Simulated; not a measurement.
**InP: which structure wins at one pressure**

Aim: bring InP in several structures (rocksalt, CsCl, zincblende, wurtzite, NiAs) to one pressure and rank them by enthalpy. The pressure is set by scaling the first phase. Methods of the runs shown: LAPW. Companion runs by PAW are cited.

Computed with an electronic-structure code (DFT, PBE, all-electron LAPW, scalar-relativistic, unless a step's input says otherwise).

### 1 Starting point

The structure is cubic, space group Fm-3m (No. 225). Conventional cell: a = 4.919 Å, b = 4.919 Å, c = 4.919 Å, α = 90.00°, β = 90.00°, γ = 90.00°. Around In (site symmetry m-3m) lie 6 P at 2.46 Å. P (site symmetry m-3m) has 6 In at 2.46 Å as nearest neighbours.

As a file:

```xyz
2
Lattice="0.0000 2.4596 2.4596 2.4596 0.0000 2.4596 2.4596 2.4596 0.0000" Properties=species:S:1:pos:R:3 pbc="T T T"
In    0.0000    0.0000    0.0000
P     2.4596    2.4596    2.4596
```

Atoms are numbered in the order of the input: In1, P2.

### 2 Rocksalt relaxed under pressure, LAPW

input.yaml reads:

```yaml
crystal:
  lattice:
    - [0.0, 2.4596030907, 2.4596030907]
    - [2.4596030907, 0.0, 2.4596030907]
    - [2.4596030907, 2.4596030907, 0.0]
  atoms:
    - { symbol: In, position: [0.0, 0.0, 0.0] }
    - { symbol: P, position: [0.5, 0.5, 0.5] }
kpoints:
  mp_grid: { grid: [15, 15, 15] }
scf:
  occupations: { method: fermi_dirac, width: 0.08 }
hamiltonian:
  xc: pbe
  pseudopotentials: { kind: all_electron, lapw: { basis_error: 0.0005 } }
output:
  forces: true
  stress: true
  eigenvalues: true
relax:
  f_tol: 0.005
  max_steps: 12
  cell: { p_target: 61.0, stress_tol: 0.03 }
```

Started as:

```console
$ dft run input.yaml --threads 1 --pin off --max-ram 3584MiB --backend cpu --events-out ev --progress --plain --runs-dir out
```

Log, shortened:

```text
[...]
LAPW: plane waves up to 9.060 Å⁻¹, error target 5.0e-4 eV per atom; small_component_spin mean_spin; P in spheres of 1.054 Å, 13 of its electrons in bands, Dirac shells []; In in spheres of 1.332 Å, 21 of its electrons in bands, Dirac shells []
[...]
Pseudopotentials: kind: all_electron
Pseudopotential: In, LAPW, valence charge 21, Koelling and Harmon's equation, gaussian nucleus
Pseudopotential: P, LAPW, valence charge 13, Koelling and Harmon's equation, gaussian nucleus
Functional definition: PBE
[...]
Crystal: 2 atoms, lattice volume = 29.759 Å³
Basis set: ecut = 312.74588694089226 eV, 339 PW (Γ), exchange–correlation at level 2
Bands: 21, of which v1, the nominal top of the filled ones, is band 17 counted from 1 (16 counted from 0)
Symmetry: 48 space group operations
Space group: Fm-3m (ITA 225), of the structure as read, at distance tolerance 3.1e-5 Å
k-points: 120 of 3375
[...]
SCF iter   1: F=—  HF=-169353.678014 eV  |F-HF|=—  |Δ(HF+E_count)|=         —  Δρ=4.78e-2  dr2=1.05e0  ethr=3.07e-3  ⟨swp⟩=2.0  Hψ=17026  notcnv=0
[...]
the basis was enlarged: its passes take 55.8 KiB over the memory plan, 1 of 1 planned eigensolver slots
[...]
relax step   1: F+E_penalty+E_count = -169353.21492365 eV  Δ(F+E_penalty+E_count) = +0.000e0 eV  max|allowed force component| = 5.588e-31 eV/Å  Δτ_max = 0.0000 Å  P = +60.945 GPa  Ω = 29.759 Å³  (8 SCF iters, accepted)
[...]
relax step   4: F+E_penalty+E_count = -169353.21286716 eV  Δ(F+E_penalty+E_count) = +9.022e-10 eV  max|allowed force component| = 4.766e-31 eV/Å  Δτ_max = 0.0000 Å  P = +61.000 GPa  Ω = 29.754 Å³  stress off target by 3.03e-4 GPa  SCF on the basis re-selected at this cell (its energy is [...]
SCF converged after 2 iterations
Free energy (F): -169353.212867 eV
[...]
E sigma→0 (E₀):  -169353.204965 eV
Entropy (-TS):   -0.015805 eV (-7.902 meV/atom)
Fermi energy:    18.956696 eV
[...]
--- Forces (eV/Å), atoms counted from 1 ---
  atom   1  In    -0.00000000    -0.00000000     0.00000000
  atom   2  P      0.00000000    -0.00000000    -0.00000000
[...]
--- Stress (GPa, compression-positive) ---
       60.999697       0.000000      -0.000000
        0.000000      60.999697      -0.000000
       -0.000000      -0.000000      60.999697
  P = ⅓ Tr σ = 60.9997 GPa (609.997 kbar)
--- Band table (eV; the first three rows and the last of 120) ---
[... band rows left out ...]
[...]
--- Relaxed structure (3 steps of the walk, 3 accepted, 1 SCFs on fresh bases) ---
  F+E_penalty+E_count = -169353.21286716 eV   max|allowed force component| = 4.766e-31 eV/Å   (the final SCF, on the basis selected at the relaxed cell)
  cell:  # Å, volume = 29.7541 Å³
    - [3.2323766333681395e-34, 2.459454202910306, 2.459454202910306]
    - [2.459454202910306, -1.3232044247925735e-33, 2.459454202910306]
    - [2.459454202910306, 2.459454202910306, -2.2610713395974184e-34]
  atoms:
    - { symbol: In, position: [-7.567072082231472e-39, 1.0753207696910484e-38, 1.6328945022714663e-38] }
    - { symbol: P, position: [0.5, 0.5, 0.5] }
```

Wall time 59 s (1 thread of Arm Neoverse V1, shared host); peak memory 0.55 GiB.

The steps of the relaxation:

```csv
step,energy from step 1 (eV/cell),largest force component (eV/Å),pressure (GPa),volume (Å³)
1,0.0000,0.0000,60.94,29.76
2,0.0037,0.0000,61.04,29.75
3,0.0021,0.0000,61.00,29.75
4,0.0021,0.0000,61.00,29.75
```

Step 1 is the start. Step 4 repeats the geometry before on a plane-wave basis chosen anew for that cell, so the energy can jump there without any move; the table keeps such jumps.

| input's cell | before | after | change |
| --- | --- | --- | --- |
| a (Å) | 3.478 | 3.478 | -0.0 % |
| b (Å) | 3.478 | 3.478 | -0.0 % |
| c (Å) | 3.478 | 3.478 | -0.0 % |
| volume (Å³/atom) | 14.88 | 14.88 | -0.0 % |

In short: pressure 61.00 GPa; no gap.

### 3 CsCl relaxed under pressure, LAPW

input.yaml, as its differences from that of step 2:

```diff
@@ -2,5 +2,5 @@
   lattice:
-    - [0.0, 2.4596030907, 2.4596030907]
-    - [2.4596030907, 0.0, 2.4596030907]
-    - [2.4596030907, 2.4596030907, 0.0]
+    - [3.0366882743, 0.0, 0.0]
+    - [0.0, 3.0366882743, 0.0]
+    - [0.0, 0.0, 3.0366882743]
   atoms:
@@ -9,3 +9,3 @@
 kpoints:
-  mp_grid: { grid: [15, 15, 15] }
+  mp_grid: { grid: [14, 14, 14] }
 scf:
```

Started as:

```console
$ dft run input.yaml --threads 1 --pin off --max-ram 3584MiB --backend cpu --events-out ev --progress --plain --runs-dir out
```

Log, shortened:

```text
[...]
LAPW: plane waves up to 8.302 Å⁻¹, error target 5.0e-4 eV per atom; small_component_spin mean_spin; P in spheres of 1.117 Å, 13 of its electrons in bands, Dirac shells []; In in spheres of 1.434 Å, 21 of its electrons in bands, Dirac shells []
[...]
Pseudopotentials: kind: all_electron
Pseudopotential: In, LAPW, valence charge 21, Koelling and Harmon's equation, gaussian nucleus
Pseudopotential: P, LAPW, valence charge 13, Koelling and Harmon's equation, gaussian nucleus
Functional definition: PBE
[...]
Crystal: 2 atoms, lattice volume = 28.003 Å³
Basis set: ecut = 262.62256683101543 eV, 257 PW (Γ), exchange–correlation at level 2
Bands: 21, of which v1, the nominal top of the filled ones, is band 17 counted from 1 (16 counted from 0)
Symmetry: 48 space group operations
Space group: Pm-3m (ITA 221), of the structure as read, at distance tolerance 3.0e-5 Å
k-points: 120 of 2744
[...]
E sigma→0 (E₀):  -169352.526376 eV
Entropy (-TS):   -0.017519 eV (-8.760 meV/atom)
Fermi energy:    20.618408 eV
[...]
--- Forces (eV/Å), atoms counted from 1 ---
  atom   1  In    -0.00000000    -0.00000000     0.00000000
  atom   2  P      0.00000000    -0.00000000    -0.00000000
[...]
--- Stress (GPa, compression-positive) ---
       60.972915       0.000000      -0.000000
        0.000000      60.972915       0.000000
       -0.000000       0.000000      60.972915
  P = ⅓ Tr σ = 60.9729 GPa (609.729 kbar)
--- Band table (eV; the first three rows and the last of 120) ---
[... band rows left out ...]
[...]
--- Relaxed structure (1 steps of the walk, 1 accepted, 1 SCFs on fresh bases) ---
  F+E_penalty+E_count = -169352.53513534 eV   max|allowed force component| = 1.413e-30 eV/Å   (the final SCF, on the basis selected at the relaxed cell)
  cell:  # Å, volume = 28.0027 Å³
    - [3.0366882743, 0.0, 0.0]
    - [0.0, 3.0366882743, 0.0]
    - [0.0, 0.0, 3.0366882743]
  atoms:
    - { symbol: In, position: [0.0, 0.0, 0.0] }
    - { symbol: P, position: [0.5, 0.5, 0.5] }
```

Wall time 33 s (1 thread of Arm Neoverse V1, shared host); peak memory 0.48 GiB.

Step by step:

```csv
step,energy from step 1 (eV/cell),largest force component (eV/Å),pressure (GPa),volume (Å³)
1,0.0000,0.0000,60.97,28.00
2,0.0000,0.0000,60.97,28.00
```

Step 1 is the start. Step 2 repeats the geometry before on a plane-wave basis chosen anew for that cell, so the energy can jump there without any move; the table keeps such jumps.

| input's cell | before | after | change |
| --- | --- | --- | --- |
| a (Å) | 3.037 | 3.037 | +0.0 % |
| b (Å) | 3.037 | 3.037 | +0.0 % |
| c (Å) | 3.037 | 3.037 | +0.0 % |
| volume (Å³/atom) | 14.00 | 14.00 | +0.0 % |

Result: pressure 60.97 GPa; no gap.

### 4 Zincblende relaxed under pressure, LAPW

input.yaml reads:

```yaml
crystal:
  lattice:
    - [0.0, 2.6006300272, 2.6006300272]
    - [2.6006300272, 0.0, 2.6006300272]
    - [2.6006300272, 2.6006300272, 0.0]
  atoms:
    - { symbol: In, position: [0.0, 0.0, 0.0] }
    - { symbol: P, position: [0.25, 0.25, 0.25] }
kpoints:
  mp_grid: { grid: [13, 13, 13] }
scf:
  occupations: { method: fermi_dirac, width: 0.08 }
hamiltonian:
  xc: pbe
  pseudopotentials: { kind: all_electron, lapw: { basis_error: 0.0005 } }
output:
  forces: true
  stress: true
  eigenvalues: true
relax:
  f_tol: 0.005
  max_steps: 12
  cell: { p_target: 61.0, stress_tol: 0.03 }
```

Started as:

```console
$ dft run input.yaml --threads 1 --pin off --max-ram 3584MiB --backend cpu --events-out ev --progress --plain --runs-dir out
```

Log:

```text
The last accepted step is kept in <dir> (removed where the run ends without a failure and the disk answers)
LAPW: plane waves up to 10.127 Å⁻¹, error target 5.0e-4 eV per atom; small_component_spin mean_spin; P in spheres of 0.976 Å, 13 of its electrons in bands, Dirac shells []; In in spheres of 1.209 Å, 31 of its electrons in bands, Dirac shells []
Engine: dft
Pseudopotentials: kind: all_electron
Pseudopotential: In, LAPW, valence charge 31, Koelling and Harmon's equation, gaussian nucleus
Pseudopotential: P, LAPW, valence charge 13, Koelling and Harmon's equation, gaussian nucleus
Functional definition: PBE
  parameter kappa = 0.804
  parameter beta = 0.06672455060314922
  exchange = pbe_x(kappa = kappa, mu = beta*pi^2/3)
  correlation = pbe_c(beta = beta)
Crystal: 2 atoms, lattice volume = 35.178 Å³
Basis set: ecut = 390.7146266456434 eV, 609 PW (Γ), exchange–correlation at level 2
Bands: 27, of which v1, the nominal top of the filled ones, is band 22 counted from 1 (21 counted from 0)
Symmetry: 24 space group operations
Space group: F-43m (ITA 216), of the structure as read, at distance tolerance 3.3e-5 Å
k-points: 84 of 2197 (time reversal used)
Non-local potential: In, projectors of the file, none
Non-local potential: P, projectors of the file, none
Initial density: superposition of atomic densities (chi_scale 0.1, normalization cell, long waves kept (reshape's long-wave potential 0.00 eV rms))
Initial wavefunctions: plane waves of lowest kinetic energy (no species holds an atomic orbital)
Functional: x = pbe(κ = 0.804, μ = 0.2195149727645171), c = pbe(β = 0.06672455060314922)
iter 1 solved again at ethr=3.71e-3 eV; its pass at ethr=1.00e-1 eV (dr2=1.63e0 eV) is discarded
SCF iter   1: F=—  HF=-169353.728321 eV  |F-HF|=—  |Δ(HF+E_count)|=         —  Δρ=5.51e-2  dr2=1.63e0  ethr=3.71e-3  ⟨swp⟩=2.0  Hψ=14597  notcnv=0
preconditioner: auto → none  [insulator: Δε(μ)=1.676 eV  Ē_g=16.787 eV  σ=0.080 eV  W_gap=1.00  n_scr=14 (ndim 8)  ℏωp=26.6 eV  f_vac=0.006  D(μ)=0.00/eV (n_scr^D=0)  ε∞_Penn≈3.5]
iter 2 solved again at ethr=1.31e-4 eV; its pass at ethr=3.71e-3 eV (dr2=5.78e-2 eV) is discarded
SCF iter   2: F=—  HF=-169353.123801 eV  |F-HF|=—  |Δ(HF+E_count)|=   6.05e-1  Δρ=1.51e-2  dr2=5.77e-2  ethr=1.31e-4  ⟨swp⟩=2.0  Hψ=11243  notcnv=0  defer=1
SCF iter   3: F=—  HF=-169353.102486 eV  |F-HF|=—  |Δ(HF+E_count)|=         —  Δρ=7.17e-3  dr2=1.17e-2  ethr=1.31e-4  ⟨swp⟩=2.0  Hψ=6149  notcnv=0
the basis was enlarged: its passes take 372.7 KiB over the memory plan, 1 of 1 planned eigensolver slots
SCF iter   4: F=—  HF=-169353.102345 eV  |F-HF|=—  |Δ(HF+E_count)|=   1.41e-4  Δρ=2.45e-3  dr2=1.80e-3  ethr=2.66e-5  ⟨swp⟩=2.0  Hψ=6168  notcnv=0
SCF iter   5: F=—  HF=-169353.102219 eV  |F-HF|=—  |Δ(HF+E_count)|=   1.26e-4  Δρ=3.93e-4  dr2=4.12e-5  ethr=4.09e-6  ⟨swp⟩=2.2  Hψ=6172  notcnv=0
SCF iter   6: F=—  HF=-169353.102254 eV  |F-HF|=—  |Δ(HF+E_count)|=   3.45e-5  Δρ=5.22e-5  dr2=7.06e-7  ethr=9.37e-8  ⟨swp⟩=3.0  Hψ=6476  notcnv=0
SCF iter   7: F=-169353.102255 eV  HF=-169353.102255 eV  |F-HF|=5.12e-9  |Δ(HF+E_count)|=   1.39e-6  Δρ=2.83e-6  dr2=3.11e-9  ethr=1.60e-9  ⟨swp⟩=3.0  Hψ=6477  notcnv=0
SCF 1 converged in 7 iterations: F = -169353.102255 eV  dr2 = 3.11e-9
relax step   1: F+E_penalty+E_count = -169353.10225511 eV  Δ(F+E_penalty+E_count) = +0.000e0 eV  max|allowed force component| = 7.864e-17 eV/Å  Δτ_max = 0.0000 Å  P = +60.882 GPa  Ω = 35.178 Å³  (7 SCF iters, accepted)
Crystal: 2 atoms, lattice volume = 35.154 Å³
Basis set: ecut = 390.8906765310948 eV, 609 PW (Γ), exchange–correlation at level 2
Initial density: handed on by an earlier stage of this run
Initial wavefunctions: those handed on with the density
iter 1 solved again at ethr=4.54e-10 eV; its pass at ethr=1.00e-1 eV (dr2=2.00e-7 eV) is discarded
SCF iter   1: F=—  HF=-169353.093211 eV  |F-HF|=—  |Δ(HF+E_count)|=         —  Δρ=2.01e-5  dr2=1.99e-7  ethr=4.54e-10  ⟨swp⟩=4.6  Hψ=11948  notcnv=0
preconditioner: auto → none  [insulator: Δε(μ)=0.941 eV  Ē_g=17.357 eV  σ=0.080 eV  W_gap=0.99  n_scr=14 (ndim 8)  ℏωp=26.6 eV  f_vac=0.105  D(μ)=0.00/eV (n_scr^D=0)  ε∞_Penn≈3.3]
iter 2 solved again at ethr=2.83e-11 eV; its pass at ethr=4.53e-10 eV (dr2=1.25e-8 eV) is discarded
SCF iter   2: F=-169353.093211 eV  HF=-169353.093211 eV  |F-HF|=8.12e-9  |Δ(HF+E_count)|=   3.07e-8  Δρ=6.44e-6  dr2=1.25e-8  ethr=2.83e-11  ⟨swp⟩=2.0  Hψ=11027  notcnv=0
SCF 2 converged in 2 iterations: F = -169353.093211 eV  dr2 = 1.25e-8
relax step   2: F+E_penalty+E_count = -169353.09321135 eV  Δ(F+E_penalty+E_count) = +9.044e-3 eV  max|allowed force component| = 7.055e-17 eV/Å  Δτ_max = 0.0000 Å  P = +61.073 GPa  Ω = 35.154 Å³  (2 SCF iters, accepted)
Crystal: 2 atoms, lattice volume = 35.163 Å³
Basis set: ecut = 390.8230382043319 eV, 609 PW (Γ), exchange–correlation at level 2
iter 1 solved again at ethr=8.04e-11 eV; its pass at ethr=1.00e-1 eV (dr2=3.54e-8 eV) is discarded
SCF iter   1: F=—  HF=-169353.096688 eV  |F-HF|=—  |Δ(HF+E_count)|=         —  Δρ=8.34e-6  dr2=3.78e-8  ethr=8.04e-11  ⟨swp⟩=4.5  Hψ=11928  notcnv=0
preconditioner: auto → none  [insulator: Δε(μ)=0.942 eV  Ē_g=17.356 eV  σ=0.080 eV  W_gap=0.99  n_scr=14 (ndim 8)  ℏωp=26.6 eV  f_vac=0.105  D(μ)=0.00/eV (n_scr^D=0)  ε∞_Penn≈3.3]
iter 2 solved again at ethr=2.45e-12 eV; its pass at ethr=8.04e-11 eV (dr2=1.08e-9 eV) is discarded
SCF iter   2: F=-169353.096688 eV  HF=-169353.096688 eV  |F-HF|=2.15e-9  |Δ(HF+E_count)|=   4.66e-9  Δρ=1.88e-6  dr2=1.08e-9  ethr=5.13e-12 (applied; sched 2.45e-12)  ⟨swp⟩=2.0  Hψ=10902  notcnv=0
SCF 3 converged in 2 iterations: F = -169353.096688 eV  dr2 = 1.08e-9
relax step   3: F+E_penalty+E_count = -169353.09668810 eV  Δ(F+E_penalty+E_count) = -3.477e-3 eV  max|allowed force component| = 4.395e-17 eV/Å  Δτ_max = 0.0000 Å  P = +61.000 GPa  Ω = 35.163 Å³  (2 SCF iters, accepted)
iter 1 solved again at ethr=2.46e-12 eV; its pass at ethr=1.00e-1 eV (dr2=1.08e-9 eV) is discarded
SCF iter   1: F=—  HF=-169353.096688 eV  |F-HF|=—  |Δ(HF+E_count)|=         —  Δρ=1.88e-6  dr2=1.08e-9  ethr=6.14e-12 (applied; sched 2.46e-12)  ⟨swp⟩=3.4  Hψ=11037  notcnv=0
SCF iter   2: F=-169353.096688 eV  HF=-169353.096688 eV  |F-HF|=4.66e-10  |Δ(HF+E_count)|=   2.55e-8  Δρ=9.76e-7  dr2=3.47e-10  ethr=7.06e-12 (applied; sched 2.46e-12)  ⟨swp⟩=3.0  Hψ=6305  notcnv=0
SCF 4 converged in 2 iterations: F = -169353.096688 eV  dr2 = 3.47e-10
relax step   4: F+E_penalty+E_count = -169353.09668811 eV  Δ(F+E_penalty+E_count) = -1.339e-8 eV  max|allowed force component| = 3.238e-17 eV/Å  Δτ_max = 0.0000 Å  P = +61.000 GPa  Ω = 35.163 Å³  stress off target by 2.20e-4 GPa  SCF on the basis re-selected at this cell (its energy is not comparable with the rows above)  (2 SCF iters)
basis re-selected at this cell: Δ(F+E_penalty+E_count) = -1.339e-8 eV, ΔP = +0.000 GPa vs the last step (what re-selecting the basis moved, after the strain that the cell walked since its last selection, with what the two solves' SCF thresholds leave and, on support functions, any second-order correction that the steps lacked; it is no measure of the basis error at this ecutwfc). This SCF's stress stands 2.20e-4 GPa from its target on what of the cell is left free (relax.cell.stress_tol is 3.00e-2 GPa) and its largest allowed force component is 3.24e-17 eV/Å (relax.f_tol is 5.00e-3 eV/Å): within both
SCF converged after 2 iterations
Free energy (F): -169353.096688 eV
Harris-Foulkes:  -169353.096688 eV  (|F-HF|=4.66e-10)
Internal energy: -169353.096661 eV  (E = F + TS)
E sigma→0 (E₀):  -169353.096675 eV
Entropy (-TS):   -0.000027 eV (-0.013 meV/atom)
Fermi energy:    16.124278 eV
--- Per-component energies (eV) ---
  E_band       = -5526.547124
  E_kinetic    = 177366.699937
  E_xc         = -4991.887572
  E_electrostatic = -341727.909027  (all electrons and nuclei)
  E_smearing   = -0.000027  (= −TS)
  E_closure    = 0.000000  (closes the sum)
  E_atoms      = -169347.050426  (free atoms, spherical and without spin; not in F)
  Σ components = -169353.096688   (vs F -169353.096688, Δ=0.00e0)
  Basis errors (estimates in eV, not in F): energy 2.1e-4 per atom: plane waves 1.9e-4 (1.2e-4 summed), levels above the bands 2.2e-46, relativity 1.8e-8, radial functions 1.7e-5, core shells 1.6e-7; eigenvalues (radial functions only) 2.9e-7; not estimated: angular momenta, meshes, grids; target (lapw.basis_error) 5.0e-4; muffin-tin radii P 0.976 Å, In 1.208 Å
--- Forces (eV/Å), atoms counted from 1 ---
  atom   1  In     0.00000000     0.00000000     0.00000000
  atom   2  P     -0.00000000    -0.00000000    -0.00000000
  max |Σ_I F_I| component: 2.78e-17 eV/Å
--- Stress (GPa, compression-positive) ---
       60.999780      -0.000000      -0.000000
       -0.000000      60.999780       0.000000
       -0.000000       0.000000      60.999780
  P = ⅓ Tr σ = 60.9998 GPa (609.998 kbar)
--- Band table (eV; the first three rows and the last of 84) ---
  k-point 0: bands = ["-412.9153", "-412.9153", "-412.9151", "-412.9151", "-412.9151", "-152.4282", "-102.8754", "-102.8754", "-102.8754", "-100.3360", "-58.8418", "-58.8418", "-58.8418", "-0.0001", "-0.0001", "-0.0001", "0.4347", "0.4347", "0.9637", "15.6590", "15.6590", "15.6590", "18.0804", "19.4045", "19.4045", "19.4045", "25.4748"]
  k-point 1: bands = ["-412.9153", "-412.9153", "-412.9151", "-412.9151", "-412.9151", "-152.4282", "-102.8754", "-102.8754", "-102.8754", "-100.3360", "-58.8419", "-58.8418", "-58.8418", "-0.0428", "0.0089", "0.0089", "0.4343", "0.4343", "1.0963", "14.8317", "15.5120", "15.5120", "18.4066", "19.5937", "19.5937", "19.6453", "24.9963"]
  k-point 2: bands = ["-412.9153", "-412.9153", "-412.9151", "-412.9151", "-412.9151", "-152.4282", "-102.8754", "-102.8754", "-102.8754", "-100.3360", "-58.8423", "-58.8419", "-58.8419", "-0.1336", "0.0325", "0.0325", "0.4344", "0.4344", "1.4568", "13.2722", "15.1632", "15.1632", "18.4549", "20.0126", "20.0126", "20.5096", "24.3976"]
  k-point 83: bands = ["-412.9153", "-412.9153", "-412.9151", "-412.9151", "-412.9151", "-152.4282", "-102.8755", "-102.8754", "-102.8754", "-100.3358", "-58.8433", "-58.8431", "-58.8426", "-0.4307", "0.1820", "0.2612", "0.3668", "0.4758", "5.5458", "8.1912", "10.4971", "11.1114", "19.6412", "20.9299", "21.3281", "22.5311", "27.4206"]
--- Relaxed structure (3 steps of the walk, 3 accepted, 1 SCFs on fresh bases) ---
  F+E_penalty+E_count = -169353.09668811 eV   max|allowed force component| = 3.238e-17 eV/Å   (the final SCF, on the basis selected at the relaxed cell)
  cell:  # Å, volume = 35.1629 Å³
    - [-1.7770109964723367e-33, 2.6002693039545672, 2.6002693039545672]
    - [2.6002693039545672, 1.6368882655677083e-33, 2.6002693039545672]
    - [2.6002693039545672, 2.6002693039545672, 2.7005471774346627e-33]
  atoms:
    - { symbol: In, position: [-1.0167310581768873e-33, 1.2188429984214582e-33, 6.140500169262536e-34] }
    - { symbol: P, position: [0.25, 0.25, 0.25] }
```

Wall time 1.9 min (1 thread of Arm Neoverse V1, shared host); peak memory 0.47 GiB.

The steps of the relaxation:

```csv
step,energy from step 1 (eV/cell),largest force component (eV/Å),pressure (GPa),volume (Å³)
1,0.0000,0.0000,60.88,35.18
2,0.0090,0.0000,61.07,35.15
3,0.0056,0.0000,61.00,35.16
4,0.0056,0.0000,61.00,35.16
```

Step 1 is the start. Step 4 repeats the geometry before on a plane-wave basis chosen anew for that cell, so the energy can jump there without any move; the table keeps such jumps.

| input's cell | before | after | change |
| --- | --- | --- | --- |
| a (Å) | 3.678 | 3.677 | -0.0 % |
| b (Å) | 3.678 | 3.677 | -0.0 % |
| c (Å) | 3.678 | 3.677 | -0.0 % |
| volume (Å³/atom) | 17.59 | 17.58 | -0.0 % |

This run gives: pressure 61.00 GPa; gap on the k mesh 0.94 eV (an odd mesh misses the zone boundary).

[end of part 1 of 2]
